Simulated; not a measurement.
# BiB (CsCl type): how the settings move a single-point run

Question: which choices in the input matter for BiB (CsCl type)?

Program: an electronic-structure code. Level of theory: reference: DFT, PBE, all-electron LAPW, scalar-relativistic. These are calculated values, not measurements.

1 further run of the same task is left out (for a known fault of the program). Runs told in other sessions of the task aren't counted.

**1. Starting point**

The structure is cubic, space group Pm-3m (No. 221). Conventional cell: a = 3.362 Å, b = 3.362 Å, c = 3.362 Å, α = 90.00°, β = 90.00°, γ = 90.00°. Around B (site symmetry m-3m) lie 8 Bi at 2.91 Å. Around Bi (site symmetry m-3m) lie 8 B at 2.91 Å.

Structure file:

```cif
data_structure
_symmetry_space_group_name_H-M 'P 1'
_symmetry_Int_Tables_number 1
_cell_length_a 3.3623
_cell_length_b 3.3623
_cell_length_c 3.3623
_cell_angle_alpha 90.000
_cell_angle_beta 90.000
_cell_angle_gamma 90.000
_cell_volume 38.01
loop_
_atom_site_label
_atom_site_type_symbol
_atom_site_fract_x
_atom_site_fract_y
_atom_site_fract_z
_atom_site_occupancy
B1 B 0.00000 0.00000 0.00000 1
Bi1 Bi 0.50000 0.50000 0.50000 1
```

**2. Baseline**

File input.yaml:

```yaml
crystal:
  lattice:
    - [3.3622794929, 0.0, 0.0]
    - [0.0, 3.3622794929, 0.0]
    - [0.0, 0.0, 3.3622794929]
  atoms:
    - { symbol: B, position: [0.0, 0.0, 0.0] }
    - { symbol: Bi, position: [0.5, 0.5, 0.5] }
kpoints:
  mp_grid: { grid: [13, 13, 13] }
  band_path:
    path:
      - [0.0, 0.0, 0.0]
      - [0.0, 0.5, 0.0]
      - [0.5, 0.5, 0.0]
      - [0.0, 0.0, 0.0]
      - [0.5, 0.5, 0.5]
      - [0.0, 0.5, 0.0]
      - [0.5, 0.5, 0.5]
      - [0.5, 0.5, 0.0]
    npoints: 14
scf:
  occupations: { method: fermi_dirac, width: 0.05 }
hamiltonian:
  xc: pbe
  pseudopotentials: { kind: all_electron, lapw: { basis_error: 0.001 } }
output:
  forces: true
  stress: true
  eigenvalues: true
  populations: true
  dos: { projected: true, de: 0.2, e_range: [-14, 8] }
```

Started as:

```bash
$ dft run input.yaml --threads 1 --pin off --max-ram 2048MiB --backend cpu --events-out ev --progress --plain --runs-dir out
```

The main lines of its log:

```text
[...]
Basis set: ecut = 168.3580213641405 eV, 179 PW (Γ), exchange–correlation at level 2
[...]
k-points: 84 of 2197
[...]
SCF iter   1: F=—  HF=-586379.232526 eV  |F-HF|=—  |Δ(HF+E_count)|=         —  Δρ=2.71e-2  dr2=6.07e-1  ethr=1.44e-3  ⟨swp⟩=2.0  Hψ=13642  notcnv=0
preconditioner: auto → Kerker (q_TF=auto, 2.774 Å⁻¹)  [metal: Δε(μ)=0.023 eV  Ē_g=19.328 eV  σ=0.050 eV  W_gap=0.11  n_scr=18 (ndim 8)  ℏωp=25.6 eV  f_vac=0.000  D(μ)=1.24/eV (n_scr^D=6)]
SCF iter   2: F=—  HF=-586379.012812 eV  |F-HF|=—  |Δ(HF+E_count)|=   2.20e-1  Δρ=1.07e-2  dr2=1.01e-1  ethr=1.44e-3  ⟨swp⟩=2.0  Hψ=6388  notcnv=0
[...]
SCF iter   8: F=—  HF=-586378.997028 eV  |F-HF|=—  |Δ(HF+E_count)|=   2.49e-7  Δρ=2.19e-5  dr2=1.49e-7  ethr=4.15e-9  ⟨swp⟩=2.0  Hψ=6571  notcnv=0
SCF iter   9: F=-586378.997028 eV  HF=-586378.997028 eV  |F-HF|=1.89e-8  |Δ(HF+E_count)|=   1.85e-8  Δρ=9.79e-6  dr2=4.33e-8  ethr=3.54e-10  ⟨swp⟩=2.0  Hψ=6571  notcnv=0
[...]
SCF converged after 9 iterations
Free energy (F): -586378.997028 eV
[...]
E sigma→0 (E₀):  -586378.992121 eV
[...]
Fermi energy:    15.004311 eV
[...]
  P = ⅓ Tr σ = 0.0259 GPa (0.259 kbar)
[...]
```

It took 21 s on 1 thread of Arm Neoverse V1, shared host; peak memory 0.34 GiB.

**3. Changed: occupations.method methfessel_paxton, occupations.width 0.005, n_extra_bands 32**

Changes to input.yaml since step 2:

```diff
@@ -22,3 +22,4 @@
 scf:
-  occupations: { method: fermi_dirac, width: 0.05 }
+  occupations: { method: methfessel_paxton, width: 0.005 }
+  n_extra_bands: 32
 hamiltonian:
@@ -31,2 +32 @@
   populations: true
-  dos: { projected: true, de: 0.2, e_range: [-14, 8] }
```

Started as:

```bash
$ dft run input.yaml --threads 1 --pin off --max-ram 2048MiB --backend cpu --events-out ev --progress --plain --runs-dir out
```

Output, cut to the lines that bear on the results:

```text
B: projections on atomic orbitals take those of the free atom 1s2 2s2 2p1, of charge +0.00 (hamiltonian.pseudopotentials.projection_atoms)
Bi: projections on atomic orbitals take those of the free atom 1s2 2s2 2p6 3s2 3p6 3d10 4s2 4p6 4d10 4f14 5s2 5p6 5d10 6s2 6p3, of charge +0.00 (hamiltonian.pseudopotentials.projection_atoms)
LAPW: plane waves up to 6.647 Å⁻¹, error target 1.0e-3 eV per atom; small_component_spin mean_spin; B in spheres of 1.231 Å, 5 of its electrons in bands, Dirac shells []; Bi in spheres of 1.681 Å, 37 of its electrons in bands, Dirac shells []
scf.n_extra_bands = 32 over 21 filled bands (N_el = 42.0): the run solves 53 bands
[...]
Pseudopotentials: kind: all_electron
Pseudopotential: B, LAPW, valence charge 5, Koelling and Harmon's equation, gaussian nucleus
Pseudopotential: Bi, LAPW, valence charge 37, Koelling and Harmon's equation, gaussian nucleus
Functional definition: PBE
[...]
Crystal: 2 atoms, lattice volume = 38.010 Å³
Basis set: ecut = 168.3580213641405 eV, 179 PW (Γ), exchange–correlation at level 2
Bands: 53, of which v1, the nominal top of the filled ones, is band 21 counted from 1 (20 counted from 0)
Symmetry: 48 space group operations
Space group: Pm-3m (ITA 221), of the structure as read, at distance tolerance 3.4e-5 Å
k-points: 84 of 2197
[...]
SCF iter   1: F=—  HF=-586379.227458 eV  |F-HF|=—  |Δ(HF+E_count)|=         —  Δρ=2.71e-2  dr2=6.07e-1  ethr=1.45e-3  ⟨swp⟩=2.2  Hψ=29315  notcnv=0
[...]
the basis was enlarged: its passes take 212.1 KiB over the memory plan, 1 of 1 planned eigensolver slots
[...]
SCF iter   7: F=-586378.992159 eV  HF=-586378.992159 eV  |F-HF|=7.16e-8  |Δ(HF+E_count)|=   1.03e-6  S|Δr|=    0.00e0  Δρ=8.77e-6  dr2=4.63e-8  ethr=3.87e-9  ⟨swp⟩=2.0  Hψ=10248  notcnv=0
[...]
NSCF: frozen V_eff on 99 k-points
SCF converged after 7 iterations
Stability not checked: this state was not tested for a lower state beside it, because cold or Methfessel-Paxton smearing, or corrected tetrahedra, fill the levels in a way that the test cannot read (fill_not_monotonic; see scf.lower_state_search)
Free energy (F): -586378.992159 eV
[...]
E sigma→0 (E₀):  -586378.992155 eV
Entropy (-TS):   -0.000015 eV (-0.008 meV/atom)
Fermi energy:    14.964957 eV
[...]
--- Forces (eV/Å), atoms counted from 1 ---
  atom   1  B     -0.00000000    -0.00000000     0.00000000
  atom   2  Bi     0.00000000    -0.00000000     0.00000000
[...]
--- Stress (GPa, compression-positive) ---
       -0.014023       0.000000       0.000000
        0.000000      -0.014023       0.000000
        0.000000       0.000000      -0.014023
  P = ⅓ Tr σ = -0.0140 GPa (-0.140 kbar)
--- Band table (eV; the first three rows and the last of 84) ---
[...]
--- Löwdin populations: 2 sites ---
  site symbol       q [e]
     0      B      5.5802
     1     Bi     82.3586
  spilling = 0.000696 (of n_electrons = 88.000000)
```

Run time: 48 s. Hardware: 1 thread of Arm Neoverse V1, shared host; peak memory 0.45 GiB.

Changing the smearing and band count hardly moves the energy: 0.0 meV/atom.

**4. Changed: n_extra_bands 4**

Changes to input.yaml since step 2:

```diff
@@ -23,2 +23,3 @@
   occupations: { method: fermi_dirac, width: 0.05 }
+  n_extra_bands: 4
 hamiltonian:
@@ -31,2 +32 @@
   populations: true
-  dos: { projected: true, de: 0.2, e_range: [-14, 8] }
```

Started as:

```bash
$ dft run input.yaml --threads 1 --pin off --max-ram 2048MiB --backend cpu --events-out ev --progress --plain --runs-dir out
```

Output, cut to the lines that bear on the results:

```text
B: projections on atomic orbitals take those of the free atom 1s2 2s2 2p1, of charge +0.00 (hamiltonian.pseudopotentials.projection_atoms)
Bi: projections on atomic orbitals take those of the free atom 1s2 2s2 2p6 3s2 3p6 3d10 4s2 4p6 4d10 4f14 5s2 5p6 5d10 6s2 6p3, of charge +0.00 (hamiltonian.pseudopotentials.projection_atoms)
LAPW: plane waves up to 6.647 Å⁻¹, error target 1.0e-3 eV per atom; small_component_spin mean_spin; B in spheres of 1.231 Å, 5 of its electrons in bands, Dirac shells []; Bi in spheres of 1.681 Å, 37 of its electrons in bands, Dirac shells []
scf.n_extra_bands = 4 over 21 filled bands (N_el = 42.0): the run solves 25 bands
[...]
[... 3 set-up lines as earlier in the session ...]
[...]
SCF iter   9: F=-586378.997034 eV  HF=-586378.997034 eV  |F-HF|=1.91e-8  |Δ(HF+E_count)|=   1.69e-8  Δρ=9.70e-6  dr2=4.23e-8  ethr=3.48e-10  ⟨swp⟩=2.0  Hψ=6400  notcnv=0
[...]
NSCF: frozen V_eff on 99 k-points
SCF converged after 9 iterations
Free energy (F): -586378.997034 eV
[...]
E sigma→0 (E₀):  -586378.992127 eV
Entropy (-TS):   -0.009814 eV (-4.907 meV/atom)
Fermi energy:    15.004308 eV
[...]
--- Forces (eV/Å), atoms counted from 1 ---
  atom   1  B     -0.00000000     0.00000000     0.00000000
  atom   2  Bi     0.00000000    -0.00000000     0.00000000
[...]
--- Stress (GPa, compression-positive) ---
        0.025833       0.000000       0.000000
        0.000000       0.025833      -0.000000
        0.000000      -0.000000       0.025833
  P = ⅓ Tr σ = 0.0258 GPa (0.258 kbar)
--- Band table (eV; the first three rows and the last of 84) ---
[... band rows left out ...]
[...]
--- Löwdin populations: 2 sites ---
  site symbol       q [e]
     0      B      5.5790
     1     Bi     82.3602
  spilling = 0.000691 (of n_electrons = 88.000000)
```

It took 21 s on 1 thread of Arm Neoverse V1, shared host; peak memory 0.35 GiB.

With the changed band count the energy agrees within 0.5 meV/atom.

**5. Comparison**

| run | ending | energy change | pressure (GPa) | gap (eV) | force (eV/Å) | cycles | time |
| --- | --- | --- | --- | --- | --- | --- | --- |
| reference | converged | 0 | 0.0 | 0.00 | 0.00 | 9 | 21 s |
| 1: occupations.method methfessel_paxton, occupations.width 0.005, n_extra_bands 32 | converged | 0.0 meV/atom (σ→0) | 0.0 | 0.00 | 0.00 | 7 | 48 s |
| 2: n_extra_bands 4 | converged | 0.0 meV/atom | 0.0 | 0.00 | 0.00 | 9 | 21 s |

Times don't compare one to one where runs were asked for different outputs or read a saved state (see the inputs); cycles may leave out searches for a lower state.

Residual by cycle in the longest SCF loop of each run; runs are numbered as in the table. The quantity is the density residual dr2, in eV.

| cycle | reference | run 1 | run 2 |
| --- | --- | --- | --- |
| 1 | 0.607 | 0.607 | 0.607 |
| 2 | 0.101 | 0.00883 | 0.101 |
| 3 | 0.0438 | 0.00323 | 0.0438 |
| 4 | 0.00229 | 8.3e-5 | 0.00229 |
| 5 | 3.6e-4 | 9.9e-6 | 3.6e-4 |
| 6 | 7.3e-5 | 1.6e-6 | 7.3e-5 |
| 7 | 1.7e-6 | 4.6e-8 | 1.7e-6 |
| 8 | 1.5e-7 | - | 1.5e-7 |
| 9 | 4.3e-8 | - | 4.2e-8 |

Of the converged runs whose energies compare with the reference's, none moves it noticeably. Of the variants the dearest is «occupations.method methfessel_paxton, occupations.width 0.005, n_extra_bands 32» (48 s), the cheapest «n_extra_bands 4» (21 s), on a shared host.
